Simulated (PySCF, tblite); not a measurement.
**C₆H₁₃GaO: geometry, infrared bands and NMR shifts**

Aim: predict the infrared bands and NMR shifts of C₆H₁₃GaO (`C=[C]([GaH][O]C)C(C)C`).

Computed with tblite 0.8.0 and PySCF 2.14.0, with density-fitted response routines of our own, on a single molecule in the gas phase. Atoms are numbered from 0 throughout.

## (1) The starting structure

21 atoms, charge 0, multiplicity 1; geometry from: force field or distance geometry start.

Bonds of the start (Å): C0–C1 1.34, C1–Ga2 2.08, Ga2–O3 1.91, O3–C4 1.38, C1–C5 1.47, C5–C6 1.52, C5–C7 1.51, C0–H8 1.07, C0–H9 1.08, Ga2–H10 1.69, C4–H11 1.11, C4–H12 1.09, C4–H13 1.11, C5–H14 1.10, C6–H15 1.12, C6–H16 1.11, C6–H17 1.12, C7–H18 1.14, C7–H19 1.11, C7–H20 1.10.

## (2) Relaxing the molecule with GFN2-xTB

What the job is given:

```
{"job": {"kind": "relax", "xc": "GFN2-xTB", "basis": "xTB"}, "charge": 0, "multiplicity": 1}
C      0.287200    -1.763600    -1.096800
C     -0.217400    -0.662200    -0.534200
Ga     0.724300     1.136600    -0.094700
O      2.384300     1.446900     0.799700
C      3.518900     0.721600     0.508200
C     -1.595300    -0.503800    -0.053300
C     -1.686600    -0.328000     1.453700
C     -2.335200     0.636400    -0.721200
H     -0.257100    -2.661000    -1.282600
H      1.325700    -1.721200    -1.388600
H      1.280200     1.769600    -1.557500
H      4.313200     1.412400     0.145900
H      3.397500    -0.069200    -0.225600
H      3.883700     0.225300     1.434200
H     -2.152200    -1.424900    -0.290400
H     -2.718100     0.018600     1.721400
H     -0.992600     0.446400     1.841100
H     -1.498400    -1.344100     1.895000
H     -3.215100     0.853000    -0.036800
H     -2.718000     0.271800    -1.700300
H     -1.738000     1.556400    -0.817700
```

On the command line:

```sh
OMP_NUM_THREADS=1 python probes_run.py task.json out
```

This one command runs all jobs of the session in turn.

The program printed:

```text
step      E/eV     max force
  0    -671.28642    2.214
  1    -671.52600    1.868
  2    -671.68911    1.299
  3    -671.80532    0.924
  4    -671.91702    0.873
  5    -671.97756    0.742
  6    -672.02577    0.517
  7    -672.05157    0.320
  8    -672.06849    0.288
  9    -672.08270    0.362
 10    -672.09655    0.375
 11    -672.11238    0.355
 12    -672.13156    0.353
 13    -672.15182    0.323
 14    -672.16951    0.348
 15    -672.18553    0.361
 16    -672.20536    0.456
 17    -672.23088    0.514
 18    -672.25842    0.419
 19    -672.28657    0.412
 20    -672.31646    0.446
 21    -672.35252    0.551
 22    -672.39791    0.603
 23    -672.43915    0.521
 24    -672.41290    1.316
 25    -672.47513    0.267
 26    -672.48733    0.275
 27    -672.52908    0.458
 28    -672.54218    0.296
 29    -672.55723    0.281
 30    -672.56543    0.270
 31    -672.57776    0.258
 32    -672.58714    0.280
 33    -672.59379    0.158
 34    -672.59964    0.193
 35    -672.60572    0.171
 36    -672.61563    0.217
 37    -672.62040    0.187
 38    -672.62565    0.135
 39    -672.62955    0.141
 40    -672.63323    0.107
 41    -672.63581    0.121
 42    -672.63791    0.110
 43    -672.64008    0.140
 44    -672.64256    0.143
 45    -672.64514    0.119
 46    -672.64794    0.129
 47    -672.65122    0.133
 48    -672.65489    0.153
 49    -672.65826    0.160
 50    -672.66090    0.140
 51    -672.66297    0.143
 52    -672.66465    0.107
 53    -672.66576    0.069
 54    -672.66631    0.047
 55    -672.66671    0.051
 56    -672.66720    0.055
 57    -672.66800    0.053
 58    -672.66846    0.054
 59    -672.66882    0.041
 60    -672.66922    0.048
 61    -672.66979    0.057
 62    -672.67040    0.057
 63    -672.67096    0.054
 64    -672.67149    0.055
 65    -672.67213    0.074
 66    -672.67282    0.074
 67    -672.67339    0.045
 68    -672.67380    0.040
 69    -672.67415    0.041
 70    -672.67451    0.042
 71    -672.67483    0.036
 72    -672.67510    0.041
 73    -672.67539    0.044
 74    -672.67575    0.055
 75    -672.67615    0.048
 76    -672.67651    0.035
 77    -672.67684    0.043
 78    -672.67724    0.053
 79    -672.67781    0.072
 80    -672.67850    0.063
 81    -672.67918    0.059
 82    -672.67982    0.055
 83    -672.68057    0.074
 84    -672.68146    0.081
 85    -672.68230    0.064
 86    -672.68294    0.105
 87    -672.68358    0.072
 88    -672.68447    0.096
 89    -672.68575    0.082
 90    -672.68677    0.080
 91    -672.68761    0.087
 92    -672.68845    0.088
 93    -672.68962    0.104
 94    -672.69129    0.079
 95    -672.69258    0.141
 96    -672.69387    0.084
 97    -672.69525    0.119
 98    -672.69706    0.101
 99    -672.69882    0.061
100    -672.69965    0.056
101    -672.70032    0.068
102    -672.70085    0.062
103    -672.70128    0.043
104    -672.70160    0.036
105    -672.70188    0.036
106    -672.70222    0.039
107    -672.70260    0.047
108    -672.70312    0.050
109    -672.70364    0.059
110    -672.70419    0.066
111    -672.70491    0.083
112    -672.70598    0.091
113    -672.70731    0.090
114    -672.70849    0.095
115    -672.70928    0.092
116    -672.70996    0.072
117    -672.71077    0.066
118    -672.71162    0.057
119    -672.71232    0.046
120    -672.71288    0.055
121    -672.71341    0.051
122    -672.71405    0.052
123    -672.71471    0.053
124    -672.71520    0.064
125    -672.71578    0.054
126    -672.71628    0.042
127    -672.71683    0.043
128    -672.71720    0.045
129    -672.71774    0.051
130    -672.71818    0.049
131    -672.71861    0.039
132    -672.71897    0.039
133    -672.71929    0.037
134    -672.71955    0.040
135    -672.71979    0.032
136    -672.72006    0.036
137    -672.72033    0.037
138    -672.72067    0.047
139    -672.72111    0.051
140    -672.72158    0.042
141    -672.72200    0.049
142    -672.72239    0.046
143    -672.72282    0.049
144    -672.72330    0.052
145    -672.72382    0.048
146    -672.72437    0.049
147    -672.72506    0.050
148    -672.72598    0.060
149    -672.72683    0.089
150    -672.72771    0.058
151    -672.72818    0.059
152    -672.72855    0.028
153    -672.72875    0.030
154    -672.72898    0.026
155    -672.72921    0.025
156    -672.72932    0.026
157    -672.72952    0.040
158    -672.72972    0.033
159    -672.72992    0.034
160    -672.73013    0.030
161    -672.73039    0.034
162    -672.73075    0.035
163    -672.73107    0.031
164    -672.73133    0.035
165    -672.73157    0.044
166    -672.73184    0.039
167    -672.73211    0.027
168    -672.73234    0.030
169    -672.73254    0.026
170    -672.73272    0.032
171    -672.73294    0.030
172    -672.73318    0.030
173    -672.73343    0.034
174    -672.73365    0.035
175    -672.73386    0.031
176    -672.73408    0.029
177    -672.73430    0.030
178    -672.73449    0.033
179    -672.73467    0.034
180    -672.73483    0.038
181    -672.73499    0.029
182    -672.73512    0.020
183    -672.73522    0.025
184    -672.73531    0.024
185    -672.73539    0.020
186    -672.73545    0.014
187    -672.73551    0.016
188    -672.73555    0.017
189    -672.73559    0.017
190    -672.73566    0.023
191    -672.73576    0.028
192    -672.73592    0.032
193    -672.73613    0.037
194    -672.73634    0.035
195    -672.73656    0.027
196    -672.73679    0.035
197    -672.73705    0.032
198    -672.73726    0.031
199    -672.73739    0.031
200    -672.73748    0.025
201    -672.73755    0.018
202    -672.73764    0.013
203    -672.73767    0.011
204    -672.73770    0.010
205    -672.73772    0.009
```

Hardware: 1 thread of Arm Neoverse N1, shared host.

Step by step: (not every step is listed)

```csv
step,energy from step 0 (eV),largest force (eV/Å)
0,0.0000,2.2141
1,-0.2396,1.8680
2,-0.4027,1.2993
3,-0.5189,0.9245
4,-0.6306,0.8732
5,-0.6911,0.7417
6,-0.7393,0.5171
7,-0.7651,0.3196
8,-0.7821,0.2879
27,-1.2427,0.4580
46,-1.3615,0.1290
65,-1.3857,0.0737
84,-1.3950,0.0808
103,-1.4149,0.0428
122,-1.4276,0.0516
141,-1.4356,0.0488
160,-1.4437,0.0296
179,-1.4483,0.0335
198,-1.4508,0.0306
200,-1.4511,0.0248
201,-1.4511,0.0178
202,-1.4512,0.0133
203,-1.4512,0.0107
204,-1.4513,0.0101
205,-1.4513,0.0094
```

Distances of close pairs at the start and the end, largest changes first:

```csv
bond,before (Å),after (Å),change (Å)
Ga2–O3,1.911,1.711,-0.200
Ga2–H10,1.688,1.564,-0.124
C7–H18,1.136,1.088,-0.048
C1–Ga2,2.077,2.039,-0.038
C1–C5,1.468,1.503,+0.035
C6–H17,1.124,1.089,-0.035
C6–H15,1.121,1.088,-0.033
O3–C4,1.378,1.408,+0.030
```

The next job starts from the end point, and lists it.

## (3) Harmonic vibrations with GFN2-xTB

What the job is given:

```
{"job": {"kind": "ir", "xc": "GFN2-xTB", "basis": "xTB"}, "charge": 0, "multiplicity": 1}
C      0.292806    -1.832824    -0.635378
C     -0.290163    -0.720675    -0.216462
Ga     0.870294     0.889349     0.252657
O      2.578785     0.909746     0.155562
C      3.951818     0.655004    -0.020825
C     -1.774897    -0.542620    -0.063992
C     -2.089538    -0.181704     1.386383
C     -2.240259     0.569534    -1.001746
H     -0.257947    -2.724890    -0.905530
H      1.371464    -1.894533    -0.724886
H      0.437646     2.306487     0.753437
H      4.482780     1.602801    -0.146264
H      4.124192     0.036052    -0.905203
H      4.354401     0.138599     0.855050
H     -2.287319    -1.477035    -0.325995
H     -3.153552     0.003340     1.517260
H     -1.540509     0.722790     1.666865
H     -1.791123    -0.988520     2.053943
H     -3.306333     0.752828    -0.885804
H     -2.043416     0.301274    -2.038418
H     -1.698052     1.491938    -0.771125
```

The program printed:

```text
mode    cm-1     km/mol
  1      17.9      0.03
  2      27.8      0.11
  3      66.6      0.01
  4      71.1      0.53
  5     107.3     14.49
  6     145.0      2.53
  7     157.6      0.88
  8     176.7     19.04
  9     218.7      3.56
 10     234.9      0.15
 11     261.4      9.85
 12     320.5     47.30
 13     354.4      4.11
 14     414.2     17.90
 15     461.5     58.74
 16     473.2     25.00
 17     528.2      2.02
 18     593.8    110.12
 19     708.8      0.58
 20     847.5      1.20
 21     902.6     27.71
 22     945.5      3.10
 23     957.1      5.63
 24     981.3      0.17
 25    1024.3     11.02
 26    1112.5    236.86
 27    1130.5      2.23
 28    1135.5      0.97
 29    1136.0      3.64
 30    1164.3     10.26
 31    1181.1     12.05
 32    1287.5      9.34
 33    1303.6      1.98
 34    1391.2      5.24
 35    1395.9      0.16
 36    1405.0      3.99
 37    1414.5      2.17
 38    1469.4      0.11
 39    1480.3      4.06
 40    1482.6      1.07
 41    1482.9      0.63
 42    1485.1      2.06
 43    1493.0     12.96
 44    1598.4    606.03
 45    1668.5      5.65
 46    2899.5     50.90
 47    2935.4     46.24
 48    2937.1     41.47
 49    2942.8      1.47
 50    2949.4    117.29
 51    2951.5     33.77
 52    3012.9     19.70
 53    3019.7     27.91
 54    3022.0     15.87
 55    3028.0     11.46
 56    3031.0     69.37
 57    3038.6     74.99
```

Which atoms move in the most intense modes:

```csv
cm⁻¹,km/mol,atoms
462,58.7,"Ga2 30 %, C4 22 %, O3 16 %, C5 11 %"
594,110.1,H10 93 %
1112,236.9,"O3 56 %, C4 42 %"
1598,606.0,H10 94 %
2900,50.9,H14 90 %
2949,117.3,"H20 24 %, H16 21 %, H11 20 %, H12 17 %"
3031,69.4,"H15 53 %, H18 40 %"
3039,75.0,"H8 78 %, H9 13 %"
```

## (4) NMR shieldings: PBE0/pcSseg-1

The job, as its differences from that of step 3:

```diff
@@ -1,2 +1,2 @@
-{"job": {"kind": "ir", "xc": "GFN2-xTB", "basis": "xTB"}, "charge": 0, "multiplicity": 1}
+{"job": {"kind": "nmr", "xc": "PBE0", "basis": "pcSseg-1"}, "charge": 0, "multiplicity": 1}
 C      0.292806    -1.832824    -0.635378
```

With the program's defaults for keys left out, this is: GIAO PBE0/pcSseg-1 NMR shielding, non-relativistic, gas phase.

The program printed:

```text
coarse grid: 75816 points
cycle   1  E = -2235.4475632803  dE =  1.878e-01  |g| = 1.253e+00  |ddm| = 4.097e+00
cycle   2  E = -2234.9509767096  dE =  4.966e-01  |g| = 2.033e+00  |ddm| = 2.046e+00
cycle   3  E = -2235.6185451517  dE = -6.676e-01  |g| = 3.983e-01  |ddm| = 1.589e+00
cycle   4  E = -2235.6473073045  dE = -2.876e-02  |g| = 9.554e-02  |ddm| = 3.192e-01
cycle   5  E = -2235.6484129732  dE = -1.106e-03  |g| = 3.437e-02  |ddm| = 9.501e-02
cycle   6  E = -2235.6486531060  dE = -2.401e-04  |g| = 1.169e-02  |ddm| = 3.424e-02
cycle   7  E = -2235.6486848955  dE = -3.179e-05  |g| = 3.481e-03  |ddm| = 1.255e-02
cycle   8  E = -2235.6486875793  dE = -2.684e-06  |g| = 6.821e-04  |ddm| = 3.381e-03
final grid: 161584 points
cycle   9  E = -2235.6486776684  dE = -1.095e-08  |g| = 8.963e-04  |ddm| = 2.928e-03
cycle  10  E = -2235.6486773943  dE =  2.741e-07  |g| = 1.388e-03  |ddm| = 1.994e-03
cycle  11  E = -2235.6486778644  dE = -4.701e-07  |g| = 2.157e-04  |ddm| = 1.280e-03
cycle  12  E = -2235.6486778749  dE = -1.051e-08  |g| = 1.333e-05  |ddm| = 1.495e-04
cycle  13  E = -2235.6486778749  dE = -1.592e-11  |g| = 4.825e-06  |ddm| = 1.338e-05
converged SCF energy = -2235.6486778749

GIAO shielding tensors (ppm)
atom      isotropic    diamagn.    paramagn.     s11        s22        s33       span
  0 C       58.113     255.325    -197.212    -49.928     75.803    148.464    198.392
  1 C        9.067     266.549    -257.482    -90.033    -12.367    129.602    219.635
  2 Ga    1433.485    2642.769   -1209.284   1291.561   1333.974   1674.920    383.359
  3 O      262.482     405.020    -142.538    156.414    211.199    419.835    263.422
  4 C      125.683     238.409    -112.726     94.776     98.950    183.322     88.545
  5 C      143.127     245.173    -102.046    129.359    139.171    160.851     31.491
  6 C      159.387     249.525     -90.138    144.615    152.322    181.225     36.610
  7 C      159.044     249.509     -90.465    143.945    152.048    181.139     37.194
  8 H       25.706      32.263      -6.557     22.681     24.765     29.672      6.991
  9 H       26.110      33.563      -7.453     23.206     23.916     31.209      8.004
 10 H       25.829      29.437      -3.609     18.570     22.251     36.665     18.095
 11 H       27.068      26.340       0.728     22.648     24.756     33.800     11.152
 12 H       27.177      28.767      -1.590     22.618     25.015     33.897     11.279
 13 H       27.239      27.755      -0.517     22.894     24.749     34.073     11.179
 14 H       29.448      33.258      -3.810     26.926     27.121     34.298      7.371
 15 H       30.522      29.941       0.581     26.451     27.743     37.371     10.920
 16 H       30.352      31.263      -0.911     26.140     30.880     34.037      7.897
 17 H       30.542      30.886      -0.344     26.856     28.100     36.669      9.813
 18 H       30.507      29.936       0.572     26.464     27.691     37.367     10.903
 19 H       30.559      30.884      -0.325     26.831     28.168     36.676      9.844
 20 H       30.430      31.251      -0.822     26.319     30.932     34.039      7.720
```

Wall time 1.9 min (1 thread of Arm Neoverse N1, shared host); peak memory 1 GiB.

Shifts follow as δ = σ(reference) − σ, with reference shieldings (ppm) from runs at the same level and on the same kind of geometry: ¹H TMS 31.72, ¹³C TMS 186.9, ¹⁷O H2O 336.1. The references are single molecules in the gas phase, so shifts against H2O, NH3, PH3, H3PO4 or CFCl3 are not on the usual liquid scales and can be off by tens of ppm. Atoms listed in one row are averaged.

```csv
atoms,environment,σ (ppm),δ (ppm)
C1,fully substituted alkene carbon,9.1,177.9
C0,terminal =CH2 carbon,58.1,128.8
C4,methyl carbon bonded to O,125.7,61.2
C5,allylic sp3 CH,143.1,43.8
"C6, C7",methyl carbon,159.2,27.7
H8,hydrogen on a terminal =CH2 carbon,25.71,6.01
H10,"hydrogen on a Ga bonded to C, O",25.83,5.89
H9,hydrogen on a terminal =CH2 carbon,26.11,5.61
"H11, H12, H13",hydrogen on a methyl carbon bonded to O,27.16,4.56
H14,hydrogen on an allylic sp3 CH,29.45,2.27
"H15, H16, H17, H18, H19, H20",hydrogen on a methyl carbon,30.49,1.23
Ga2,"Ga bonded to C, O, H",1433,–
O3,"oxygen bonded to C, Ga",262.5,73.6
```

Charges from the same density, by scheme (e):

```csv
atoms,Mulliken,IAO,Hirshfeld,ESP fit
C0,-0.08,-0.30,-0.11,-0.49
C1,-0.59,-0.23,-0.10,-0.22
Ga2,0.88,0.72,0.48,0.74
O3,-0.78,-0.59,-0.30,-0.43
C4,0.04,-0.18,-0.04,-0.20
C5,-0.28,-0.09,-0.03,0.46
"C6, C7",-0.22,-0.41,-0.12,-0.56
```

Mayer bond orders: C0–C1 2.00, C1–Ga2 0.71, Ga2–O3 0.86, O3–C4 0.89, C1–C5 0.97, C5–C6 1.02, C5–C7 1.01.

The fields below are evaluated on a grid from the run's orbitals.

Frontier orbitals at PBE0/pcSseg-1, with the share of their density that lies nearest to each atom:

```csv
orbital,energy (eV),lies on
HOMO,-6.98,O3 37 %; C1 18 %; H10 16 %
LUMO,-0.90,Ga2 37 %; C0 13 %; C1 10 %
```

ELF in a plane through or near 10 of the atoms.

Ten even steps from ' ' (0.00) to '@' (1.00):
```
                                                        
                                                        
                                                        
                    ..**%%%%--                          
                    ++@@@@@@@@                          
                    ::@@@@@@@@                          
      ::%%##    ==--..##@@@@**                          
      ##@@@@++::%%%%::::==..::                          
      ==%%@@++**====--**++::::    ..                    
        ::--**++##%%++::::--##--==++==                  
        ..++======##--..--%%++%%**====::                
        ..##%%==  ..    ..++****%%==@@%%..              
        ..++##::    ..**==**%%==::@@@@@@##              
            ..    ..@@@@@@==::--  ==@@@@++              
                  ::@@@@@@**@@@@**  ::::                
                    **##--++@@@@@@                      
                          ::@@@@##                      
                            ....                        
                                                        
                                                        
```
The map spans 14.5 Å across and 10.9 Å up, centred on the molecule. Atoms in the plane (x, y in Å): C0 (-0.1, -2.0), C1 (0.4, -0.7), Ga2 (-1.0, 0.8), O3 (-2.7, 0.7), C4 (-4.0, 0.2), C5 (1.8, -0.4), H8 (0.5, -2.8), H9 (-1.2, -2.1), H10 (-0.7, 2.4), H14 (2.4, -1.3).

On the surface of density 0.002 e/bohr³ the electrostatic potential runs from -1.12 V near O3 to 1.64 V near Ga2.

## (5) Outcome

| quantity | value |
| --- | --- |
| strongest single infrared mode (GFN2-xTB) | 1598 cm⁻¹, 606 km/mol |
| zero-point energy (GFN2-xTB) | 105.8 kcal/mol |
| ¹³C shifts against TMS (PBE0/pcSseg-1, means over atoms taken as alike) | 177.9, 128.8, 61.2, 43.8, 27.7 ppm |
| ¹H shifts against TMS (PBE0/pcSseg-1, means over atoms taken as alike) | 6.01, 5.89, 5.61, 4.56, 2.27, 1.23 ppm |
| ¹⁷O shifts against H2O (PBE0/pcSseg-1) | 73.6 ppm |
| shieldings of Ga (PBE0/pcSseg-1) | Ga2 1433.5 ppm |
| surface potential, least and greatest | -1.12 V and 1.64 V |

In words: The optimisation took 205 steps and gained 1.451 eV; among the close pairs (by a distance rule), Ga2–O3 changed most, from 1.911 to 1.711 Å. All 57 modes are real, so the xTB geometry is a minimum. The strongest single mode, at 1598 cm⁻¹, moves mainly H10. Unscaled tight-binding wavenumbers are off by several per cent, some by more. Its intensities can rank the bands wrongly. At PBE0/pcSseg-1: The widest tensor belongs to Ga2: span 383 ppm, with a paramagnetic part of -1209 ppm. By nearest atom (PBE0/pcSseg-1), the HOMO sits on O3 37 %; C1 18 % and the LUMO on Ga2 37 %; C0 13 %. Spin-orbit coupling is left out, which matters for shieldings and couplings at and beside the heavy atoms.
